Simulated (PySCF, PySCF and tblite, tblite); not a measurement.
**C4H4F2Se: conformers and averaged spectra**

Which conformers does C4H4F2Se (`C#CC(F)(F)C[SeH]`) populate, and what do their averaged NMR parameters look like?

Programs: PySCF 2.14.0 with density-fitted response routines of our own, and tblite 0.8.0. All values are computed, except where a source is named. Atoms count from 0 throughout.

## 1. The molecule as given

11 atoms, charge 0, multiplicity 1; geometry from: UFF geometry.

Bonds of the start (Å): C0–C1 1.19, C0–H7 1.07, C1–C2 1.48, C2–C5 1.53, C2–F3 1.38, C2–F4 1.38, C5–H8 1.12, C5–H9 1.10, C5–Se6 1.96, Se6–H10 1.54.

## 2. GFN2-xTB relaxation, conformer 1

The job: settings as JSON, then the geometry in Å.

```
{"job": {"xc": "GFN2-xTB", "basis": "xTB", "kind": "relax"}, "charge": 0, "multiplicity": 1}
C     -2.027500     1.344800     0.354200
C     -1.259700     0.434600     0.306200
C     -0.294200    -0.691200     0.272000
F     -0.990000    -1.830000    -0.085900
F      0.253900    -0.866000     1.529200
C      0.791200    -0.430200    -0.767900
Se     1.903100     1.116500    -0.300800
H     -2.715300     2.157900     0.393600
H      1.458600    -1.325300    -0.833700
H      0.340200    -0.257400    -1.761400
H      2.545200     0.348900     0.868600
```

On the command line:

```console
OMP_NUM_THREADS=1 python ens_run.py task.json out
```

One launch serves the whole session.

Output:

```text
step      E/eV     max force
  0    -629.99208    1.195
  1    -630.03737    3.015
  2    -630.10976    1.007
  3    -630.12598    0.200
  4    -630.12885    0.136
  5    -630.13070    0.130
  6    -630.13275    0.136
  7    -630.13391    0.101
  8    -630.13487    0.076
  9    -630.13565    0.072
 10    -630.13632    0.078
 11    -630.13685    0.061
 12    -630.13730    0.057
 13    -630.13766    0.054
 14    -630.13791    0.044
 15    -630.13809    0.042
 16    -630.13829    0.043
 17    -630.13856    0.054
 18    -630.13886    0.058
 19    -630.13915    0.056
 20    -630.13942    0.055
 21    -630.13968    0.052
 22    -630.13994    0.051
 23    -630.14018    0.053
 24    -630.14043    0.057
 25    -630.14072    0.059
 26    -630.14101    0.055
 27    -630.14125    0.047
 28    -630.14144    0.041
 29    -630.14159    0.039
 30    -630.14159    0.039
 31    -630.14165    0.032
 32    -630.14173    0.147
 33    -630.14189    0.048
 34    -630.14194    0.025
 35    -630.14204    0.026
 36    -630.14212    0.032
 37    -630.14217    0.027
 38    -630.14222    0.016
 39    -630.14227    0.022
 40    -630.14231    0.025
 41    -630.14235    0.020
 42    -630.14238    0.013
 43    -630.14241    0.014
 44    -630.14244    0.015
 45    -630.14247    0.017
 46    -630.14250    0.016
 47    -630.14253    0.019
 48    -630.14257    0.020
 49    -630.14261    0.018
 50    -630.14264    0.018
 51    -630.14267    0.017
 52    -630.14271    0.021
 53    -630.14276    0.023
 54    -630.14282    0.021
 55    -630.14287    0.020
 56    -630.14293    0.026
 57    -630.14299    0.033
 58    -630.14306    0.033
 59    -630.14313    0.022
 60    -630.14319    0.015
 61    -630.14321    0.014
 62    -630.14323    0.015
 63    -630.14326    0.018
 64    -630.14329    0.017
 65    -630.14331    0.012
 66    -630.14333    0.010
 67    -630.14334    0.011
 68    -630.14335    0.010
 69    -630.14338    0.015
 70    -630.14340    0.015
 71    -630.14343    0.011
 72    -630.14344    0.008
 73    -630.14345    0.006
 74    -630.14345    0.005
 75    -630.14345    0.004
```

Gain 0.151 eV; displacement 0.11 Å root mean square.

GFN2-xTB relaxation, conformer 2:

The job: settings as JSON, then the geometry in Å.

```
{"job": {"xc": "GFN2-xTB", "basis": "xTB", "kind": "relax"}, "charge": 0, "multiplicity": 1}
C     -2.618500     0.197800     0.220100
C     -1.489900     0.102900    -0.161400
C     -0.086100    -0.029700    -0.602300
F      0.284700     1.168500    -1.213800
F     -0.019800    -1.050900    -1.526200
C      0.815600    -0.331100     0.578300
Se     2.674500    -0.530700     0.000300
H     -3.623300     0.295200     0.552600
H      0.774100     0.488200     1.328700
H      0.500300    -1.277800     1.075600
H      2.793900     0.970400    -0.277800
```

Output:

```text
step      E/eV     max force
  0    -629.96259    1.092
  1    -630.02596    1.732
  2    -630.03390    2.604
  3    -630.08582    0.283
  4    -630.08925    0.152
  5    -630.09236    0.146
  6    -630.09395    0.139
  7    -630.09543    0.094
  8    -630.09600    0.071
  9    -630.09663    0.071
 10    -630.09733    0.099
 11    -630.09813    0.111
 12    -630.09880    0.072
 13    -630.09928    0.067
 14    -630.09959    0.054
 15    -630.09981    0.041
 16    -630.10003    0.043
 17    -630.10030    0.060
 18    -630.10061    0.070
 19    -630.10091    0.051
 20    -630.10115    0.047
 21    -630.10136    0.047
 22    -630.10159    0.058
 23    -630.10185    0.060
 24    -630.10214    0.050
 25    -630.10247    0.072
 26    -630.10287    0.079
 27    -630.10326    0.064
 28    -630.10355    0.053
 29    -630.10377    0.047
 30    -630.10401    0.053
 31    -630.10432    0.059
 32    -630.10461    0.049
 33    -630.10478    0.033
 34    -630.10478    0.033
 35    -630.10483    0.047
 36    -630.10488    0.046
 37    -630.10492    0.025
 38    -630.10497    0.026
 39    -630.10501    0.031
 40    -630.10505    0.018
 41    -630.10507    0.018
 42    -630.10510    0.019
 43    -630.10513    0.020
 44    -630.10515    0.015
 45    -630.10516    0.010
 46    -630.10518    0.016
 47    -630.10520    0.022
 48    -630.10522    0.017
 49    -630.10524    0.012
 50    -630.10525    0.010
 51    -630.10527    0.016
 52    -630.10528    0.018
 53    -630.10529    0.012
 54    -630.10530    0.010
 55    -630.10532    0.014
 56    -630.10533    0.016
 57    -630.10534    0.013
 58    -630.10535    0.008
 59    -630.10536    0.008
 60    -630.10537    0.011
 61    -630.10538    0.018
 62    -630.10540    0.018
 63    -630.10541    0.010
 64    -630.10542    0.009
 65    -630.10543    0.009
 66    -630.10544    0.014
 67    -630.10546    0.011
 68    -630.10547    0.009
 69    -630.10547    0.006
 70    -630.10547    0.006
 71    -630.10548    0.008
 72    -630.10549    0.007
 73    -630.10549    0.007
 74    -630.10550    0.007
 75    -630.10551    0.007
 76    -630.10551    0.008
 77    -630.10552    0.008
 78    -630.10553    0.009
 79    -630.10554    0.007
 80    -630.10555    0.007
 81    -630.10555    0.007
 82    -630.10556    0.008
 83    -630.10556    0.009
 84    -630.10557    0.009
 85    -630.10558    0.010
 86    -630.10559    0.008
 87    -630.10560    0.007
 88    -630.10561    0.006
 89    -630.10561    0.005
 90    -630.10561    0.005
 91    -630.10562    0.008
 92    -630.10562    0.009
 93    -630.10563    0.006
 94    -630.10563    0.005
 95    -630.10563    0.004
```

Relaxing gained 0.143 eV and moved the atoms by 0.11 Å on average (rms).

GFN2-xTB relaxation, conformer 3:

The job: settings as JSON, then the geometry in Å.

```
{"job": {"xc": "GFN2-xTB", "basis": "xTB", "kind": "relax"}, "charge": 0, "multiplicity": 1}
C      2.199100     0.189100     0.628700
C      1.099900    -0.293700     0.433400
C     -0.208000    -0.899600     0.219900
F     -0.847800    -1.077300     1.425100
F     -0.047600    -2.128400    -0.383200
C     -1.083700    -0.008000    -0.687700
Se    -1.540700     1.689900     0.170900
H      3.149300     0.627400     0.797400
H     -0.549000     0.194600    -1.642100
H     -2.029400    -0.540400    -0.914600
H     -0.136600     2.249200    -0.073800
```

Output:

```text
step      E/eV     max force
  0    -629.97339    2.098
  1    -629.94844    5.308
  2    -630.06918    0.439
  3    -630.08149    0.216
  4    -630.08507    0.114
  5    -630.08610    0.115
  6    -630.08796    0.112
  7    -630.08872    0.103
  8    -630.08960    0.070
  9    -630.09020    0.071
 10    -630.09084    0.072
 11    -630.09138    0.075
 12    -630.09187    0.062
 13    -630.09221    0.043
 14    -630.09237    0.032
 15    -630.09237    0.032
 16    -630.09241    0.054
 17    -630.09250    0.031
 18    -630.09255    0.028
 19    -630.09266    0.024
 20    -630.09269    0.022
 21    -630.09278    0.021
 22    -630.09283    0.024
 23    -630.09289    0.022
 24    -630.09294    0.022
 25    -630.09300    0.021
 26    -630.09307    0.029
 27    -630.09315    0.033
 28    -630.09321    0.025
 29    -630.09326    0.025
 30    -630.09329    0.022
 31    -630.09332    0.023
 32    -630.09336    0.024
 33    -630.09339    0.016
 34    -630.09342    0.015
 35    -630.09344    0.018
 36    -630.09347    0.023
 37    -630.09350    0.019
 38    -630.09352    0.010
 39    -630.09352    0.010
 40    -630.09353    0.011
 41    -630.09354    0.013
 42    -630.09356    0.011
 43    -630.09356    0.007
 44    -630.09357    0.008
 45    -630.09358    0.009
 46    -630.09359    0.014
 47    -630.09361    0.016
 48    -630.09362    0.012
 49    -630.09363    0.007
 50    -630.09364    0.008
 51    -630.09364    0.010
 52    -630.09365    0.009
 53    -630.09366    0.007
 54    -630.09367    0.008
 55    -630.09367    0.008
 56    -630.09368    0.009
 57    -630.09369    0.009
 58    -630.09370    0.007
 59    -630.09370    0.007
 60    -630.09371    0.008
 61    -630.09372    0.008
 62    -630.09372    0.007
 63    -630.09373    0.008
 64    -630.09373    0.007
 65    -630.09374    0.005
 66    -630.09374    0.005
 67    -630.09374    0.004
 68    -630.09375    0.005
 69    -630.09375    0.004
 70    -630.09375    0.006
 71    -630.09375    0.005
 72    -630.09375    0.003
```

Gain 0.120 eV; displacement 0.06 Å root mean square.

## 3. GFN2-xTB relaxation, conformer 4

The job: settings as JSON, then the geometry in Å.

```
{"job": {"xc": "GFN2-xTB", "basis": "xTB", "kind": "relax"}, "charge": 0, "multiplicity": 1}
C      2.288100     1.018700    -0.053700
C      1.418200     0.178000    -0.030000
C      0.389400    -0.863300     0.022500
F      0.668800    -1.734200     1.035600
F      0.378400    -1.555200    -1.170300
C     -1.002500    -0.240600     0.261400
Se    -1.553200     0.908400    -1.222200
H      3.037100     1.770900    -0.077100
H     -1.743600    -1.053700     0.377300
H     -0.993400     0.355600     1.206200
H     -2.882000     1.218000    -0.508900
```

Output:

```text
step      E/eV     max force
  0    -629.95660    1.305
  1    -629.99156    3.091
  2    -630.05705    0.588
  3    -630.06706    0.191
  4    -630.07045    0.132
  5    -630.07176    0.113
  6    -630.07356    0.129
  7    -630.07450    0.124
  8    -630.07541    0.087
  9    -630.07616    0.080
 10    -630.07688    0.071
 11    -630.07749    0.070
 12    -630.07808    0.079
 13    -630.07871    0.078
 14    -630.07934    0.081
 15    -630.07988    0.068
 16    -630.08026    0.053
 17    -630.08053    0.054
 18    -630.08074    0.042
 19    -630.08090    0.036
 20    -630.08090    0.036
 21    -630.08096    0.024
 22    -630.08106    0.021
 23    -630.08107    0.052
 24    -630.08113    0.028
 25    -630.08120    0.020
 26    -630.08126    0.027
 27    -630.08132    0.028
 28    -630.08139    0.023
 29    -630.08145    0.020
 30    -630.08150    0.020
 31    -630.08156    0.030
 32    -630.08162    0.028
 33    -630.08168    0.018
 34    -630.08171    0.017
 35    -630.08174    0.017
 36    -630.08178    0.017
 37    -630.08182    0.018
 38    -630.08187    0.021
 39    -630.08192    0.020
 40    -630.08195    0.017
 41    -630.08198    0.014
 42    -630.08200    0.014
 43    -630.08203    0.018
 44    -630.08207    0.018
 45    -630.08213    0.021
 46    -630.08217    0.020
 47    -630.08221    0.018
 48    -630.08224    0.019
 49    -630.08228    0.017
 50    -630.08232    0.017
 51    -630.08234    0.013
 52    -630.08236    0.014
 53    -630.08238    0.015
 54    -630.08240    0.018
 55    -630.08243    0.020
 56    -630.08245    0.016
 57    -630.08246    0.008
 58    -630.08246    0.011
 59    -630.08248    0.016
 60    -630.08250    0.020
 61    -630.08253    0.019
 62    -630.08255    0.012
 63    -630.08257    0.009
 64    -630.08258    0.007
 65    -630.08258    0.005
 66    -630.08258    0.005
 67    -630.08259    0.005
 68    -630.08259    0.007
 69    -630.08260    0.006
 70    -630.08260    0.005
 71    -630.08260    0.007
 72    -630.08261    0.006
 73    -630.08261    0.004
 74    -630.08262    0.005
 75    -630.08262    0.005
 76    -630.08262    0.005
 77    -630.08263    0.006
 78    -630.08263    0.005
 79    -630.08264    0.005
 80    -630.08264    0.005
 81    -630.08264    0.005
 82    -630.08264    0.003
```

Relaxing gained 0.126 eV and moved the atoms by 0.08 Å on average (rms).

**GFN2-xTB relaxation, conformer 5**

The job: settings as JSON, then the geometry in Å.

```
{"job": {"xc": "GFN2-xTB", "basis": "xTB", "kind": "relax"}, "charge": 0, "multiplicity": 1}
C     -2.566200     0.745300     0.028000
C     -1.547300     0.151200    -0.142300
C     -0.277000    -0.589200    -0.326000
F     -0.030000    -0.668200    -1.694200
F     -0.426000    -1.860900     0.200400
C      0.857200     0.140500     0.367700
Se     2.543200    -0.814000     0.116800
H     -3.474700     1.280900     0.175000
H      0.980900     1.162600    -0.044100
H      0.654600     0.216200     1.464900
H      3.290800     0.238200     0.943000
```

Output:

```text
step      E/eV     max force
  0    -629.90221    1.120
  1    -629.94903    2.864
  2    -630.01900    0.824
  3    -630.03504    0.256
  4    -630.03938    0.182
  5    -630.04221    0.210
  6    -630.04454    0.123
  7    -630.04552    0.079
  8    -630.04643    0.103
  9    -630.04747    0.114
 10    -630.04866    0.132
 11    -630.04981    0.144
 12    -630.05091    0.129
 13    -630.05196    0.150
 14    -630.05275    0.106
 15    -630.05319    0.046
 16    -630.05345    0.044
 17    -630.05368    0.062
 18    -630.05389    0.057
 19    -630.05407    0.040
 20    -630.05420    0.032
 21    -630.05420    0.032
 22    -630.05425    0.021
 23    -630.05431    0.112
 24    -630.05436    0.072
 25    -630.05441    0.031
 26    -630.05450    0.028
 27    -630.05470    0.090
 28    -630.05492    0.118
 29    -630.05513    0.095
 30    -630.05529    0.047
 31    -630.05542    0.056
 32    -630.05559    0.093
 33    -630.05579    0.089
 34    -630.05593    0.045
 35    -630.05601    0.025
 36    -630.05605    0.033
 37    -630.05610    0.041
 38    -630.05615    0.028
 39    -630.05619    0.020
 40    -630.05624    0.028
 41    -630.05631    0.046
 42    -630.05638    0.044
 43    -630.05643    0.022
 44    -630.05646    0.014
 45    -630.05647    0.018
 46    -630.05649    0.018
 47    -630.05649    0.009
 48    -630.05650    0.004
 49    -630.05650    0.006
 50    -630.05650    0.007
 51    -630.05650    0.004
```

Gain 0.154 eV; displacement 0.08 Å root mean square.

## 4. Shieldings, conformer 1: PBE0/pcSseg-1

The job: settings as JSON, then the geometry in Å.

```
{"job": {"xc": "PBE0", "basis": "pcSseg-1", "kind": "nmr", "pop": true}, "charge": 0, "multiplicity": 1}
C     -1.977177     1.359852     0.383795
C     -1.221907     0.434752     0.316297
C     -0.298961    -0.687385     0.236071
F     -0.974572    -1.839927    -0.059422
F      0.272238    -0.920749     1.458893
C      0.801247    -0.478443    -0.796259
Se     1.926660     1.063690    -0.331046
H     -2.636521     2.174915     0.436387
H      1.421899    -1.375149    -0.853039
H      0.358642    -0.271133    -1.771513
H      2.333876     0.542249     0.953872
```

Output:

```text
coarse grid: 48544 points
cycle   1  E = -2754.9287201575  dE = -3.428e-02  |g| = 9.911e-01  |ddm| = 3.276e+00
cycle   2  E = -2754.8351219583  dE =  9.360e-02  |g| = 1.163e+00  |ddm| = 1.259e+00
cycle   3  E = -2755.0263284253  dE = -1.912e-01  |g| = 2.658e-01  |ddm| = 8.381e-01
cycle   4  E = -2755.0356935442  dE = -9.365e-03  |g| = 1.373e-01  |ddm| = 2.403e-01
cycle   5  E = -2755.0400345682  dE = -4.341e-03  |g| = 3.211e-02  |ddm| = 1.022e-01
cycle   6  E = -2755.0402315860  dE = -1.970e-04  |g| = 5.362e-03  |ddm| = 2.498e-02
cycle   7  E = -2755.0402380087  dE = -6.423e-06  |g| = 1.411e-03  |ddm| = 6.103e-03
final grid: 102608 points
cycle   8  E = -2755.0401898405  dE =  3.711e-07  |g| = 1.881e-03  |ddm| = 3.994e-03
cycle   9  E = -2755.0401889061  dE =  9.344e-07  |g| = 2.689e-03  |ddm| = 4.164e-03
cycle  10  E = -2755.0401907648  dE = -1.859e-06  |g| = 1.599e-04  |ddm| = 2.429e-03
cycle  11  E = -2755.0401907682  dE = -3.460e-09  |g| = 3.040e-05  |ddm| = 1.141e-04
cycle  12  E = -2755.0401907684  dE = -1.332e-10  |g| = 5.242e-06  |ddm| = 2.222e-05
converged SCF energy = -2755.0401907684

GIAO shielding tensors (ppm)
atom      isotropic    diamagn.    paramagn.     s11        s22        s33       span
  0 C      100.963     256.325    -155.362     32.021     37.021    233.846    201.825
  1 C      106.618     263.231    -156.613      9.640     11.169    299.044    289.405
  2 C       67.427     233.616    -166.189     49.293     68.999     83.988     34.695
  3 F      268.820     471.323    -202.503    163.846    303.678    338.937    175.091
  4 F      278.592     473.959    -195.367    163.025    310.905    361.844    198.819
  5 C      147.875     249.714    -101.839    125.326    145.021    173.278     47.953
  6 Se    1844.396    2997.711   -1153.315   1494.228   1681.497   2357.462    863.235
  7 H       29.423      33.222      -3.799     24.404     24.904     38.962     14.558
  8 H       28.155      29.099      -0.943     21.445     27.897     35.124     13.679
  9 H       29.272      28.789       0.483     24.028     27.777     36.010     11.982
 10 H       29.257      29.349      -0.092     19.610     26.542     41.620     22.010
```

It took 27 s on 1 thread of Arm Neoverse V1, shared host; peak memory 0.81 GiB.

Key values: HOMO -6.90 eV, LUMO -0.21 eV; dipole 1.43 D.

The fields below are evaluated on a grid from the run's orbitals.

Frontier orbitals at PBE0/pcSseg-1, with the share of their density that lies nearest to each atom:

```csv
orbital,energy (eV),lies on
HOMO,-6.90,Se6 78 %; H10 10 %
LUMO,-0.21,"Se6 24 %; C0, C1 about 16 % each; C2, C5 about 9 % each"
```

ELF in a plane through or near 5 of the atoms.

Ten even steps from '0' (0.00) to '9' (1.00):
```
0000000000000000000000000000
0000000000000000000000000000
0000000001112310000000000000
0000000233456751000000000000
0000003566678883000000000000
0000016785244982001000000000
0000016883652860023247720000
0000004676224710366699991000
0000001234687303786499992000
0000000013666415686289981000
0000000599823846578765300000
0000001999967835678753100000
0000001999942221255542000000
0000000177101463001210000000
0000000000004786100000000000
0000000000003453100000000000
0000000000000110000000000000
0000000000000000000000000000
0000000000000000000000000000
0000000000000000000000000000
```
The map spans 11.9 Å across and 9.3 Å up, centred on the molecule. Atoms in the plane (x, y in Å): C0 (2.4, 0.3), C5 (-1.1, -0.2), Se6 (-1.3, 1.7), H7 (3.3, 0.8), H8 (-2.0, -0.7).

log10 of the density (e/Å³) in the same plane.

Ten even steps from '0' (-4.0) to '9' (2.1):
```
0000000000000000000000000000
0000000011222110000000000000
0000001233333321000000000000
0000012334444432100000000000
0000023445555543211111000000
0000123456786643333332210000
0000123456997644334444321000
0000123456776544455566542100
0000023445666545566667542100
0000012345666555667766542100
0000012456677666666655432000
0000012456666665665544321000
0000012455555555554443210000
0000001234445665433322100000
0000000122345665432211000000
0000000001234554321000000000
0000000000023343210000000000
0000000000001221000000000000
0000000000000000000000000000
0000000000000000000000000000
```
The map spans 11.9 Å across and 9.3 Å up, centred on the molecule. Atoms in the plane (x, y in Å): C0 (2.4, 0.3), C5 (-1.1, -0.2), Se6 (-1.3, 1.7), H7 (3.3, 0.8), H8 (-2.0, -0.7).

On the surface of density 0.002 e/bohr³ the electrostatic potential runs from -0.82 V near Se6 to 1.71 V near H7.

## 5. Shieldings, conformer 2: PBE0/pcSseg-1

The job: settings as JSON, then the geometry in Å.

```
{"job": {"xc": "PBE0", "basis": "pcSseg-1", "kind": "nmr", "pop": false}, "charge": 0, "multiplicity": 1}
C     -2.633887     0.192899     0.197992
C     -1.488744     0.106004    -0.137304
C     -0.094951    -0.001430    -0.550696
F      0.317013     1.166669    -1.135763
F      0.042858    -0.946827    -1.520608
C      0.809828    -0.320307     0.630594
Se     2.693858    -0.479681     0.072839
H     -3.637802     0.266631     0.496280
H      0.717395     0.463953     1.383514
H      0.525440    -1.282188     1.059316
H      2.754417     0.836948    -0.522128
```

Output:

```text
coarse grid: 48544 points
cycle   1  E = -2754.9272297950  dE = -3.106e-02  |g| = 9.910e-01  |ddm| = 3.301e+00
cycle   2  E = -2754.8323115846  dE =  9.492e-02  |g| = 1.167e+00  |ddm| = 1.315e+00
cycle   3  E = -2755.0256624983  dE = -1.934e-01  |g| = 2.652e-01  |ddm| = 8.827e-01
cycle   4  E = -2755.0349460898  dE = -9.284e-03  |g| = 1.352e-01  |ddm| = 2.405e-01
cycle   5  E = -2755.0391413859  dE = -4.195e-03  |g| = 3.219e-02  |ddm| = 1.029e-01
cycle   6  E = -2755.0393385035  dE = -1.971e-04  |g| = 5.780e-03  |ddm| = 2.481e-02
cycle   7  E = -2755.0393461616  dE = -7.658e-06  |g| = 1.502e-03  |ddm| = 7.246e-03
final grid: 102608 points
cycle   8  E = -2755.0393441929  dE =  5.061e-07  |g| = 2.103e-03  |ddm| = 3.853e-03
cycle   9  E = -2755.0393429699  dE =  1.223e-06  |g| = 3.074e-03  |ddm| = 4.846e-03
cycle  10  E = -2755.0393453522  dE = -2.382e-06  |g| = 1.622e-04  |ddm| = 2.798e-03
cycle  11  E = -2755.0393453564  dE = -4.253e-09  |g| = 3.591e-05  |ddm| = 1.425e-04
cycle  12  E = -2755.0393453566  dE = -1.846e-10  |g| = 5.335e-06  |ddm| = 2.630e-05
converged SCF energy = -2755.0393453566

GIAO shielding tensors (ppm)
atom      isotropic    diamagn.    paramagn.     s11        s22        s33       span
  0 C      101.652     256.731    -155.079     35.435     37.062    232.457    197.021
  1 C      105.816     258.321    -152.505      6.059      8.943    302.446    296.386
  2 C       72.197     235.543    -163.347     54.805     69.934     91.850     37.046
  3 F      277.907     474.578    -196.671    162.123    316.606    354.993    192.871
  4 F      276.174     473.328    -197.154    161.096    315.631    351.794    190.698
  5 C      146.291     248.895    -102.604    121.318    142.342    175.214     53.896
  6 Se    1895.967    2996.013   -1100.046   1535.888   1760.137   2391.875    855.987
  7 H       29.420      33.099      -3.679     24.704     24.760     38.796     14.092
  8 H       28.242      29.063      -0.821     21.301     28.493     34.931     13.630
  9 H       29.046      28.819       0.227     23.255     28.486     35.398     12.142
 10 H       29.144      28.848       0.296     19.067     26.868     41.497     22.430
```

Run time: 18 s. Hardware: 1 thread of Arm Neoverse V1, shared host; peak memory 0.82 GiB.

Key values: HOMO -6.79 eV, LUMO -0.39 eV; dipole 2.80 D.

[end of part 1 of 4]
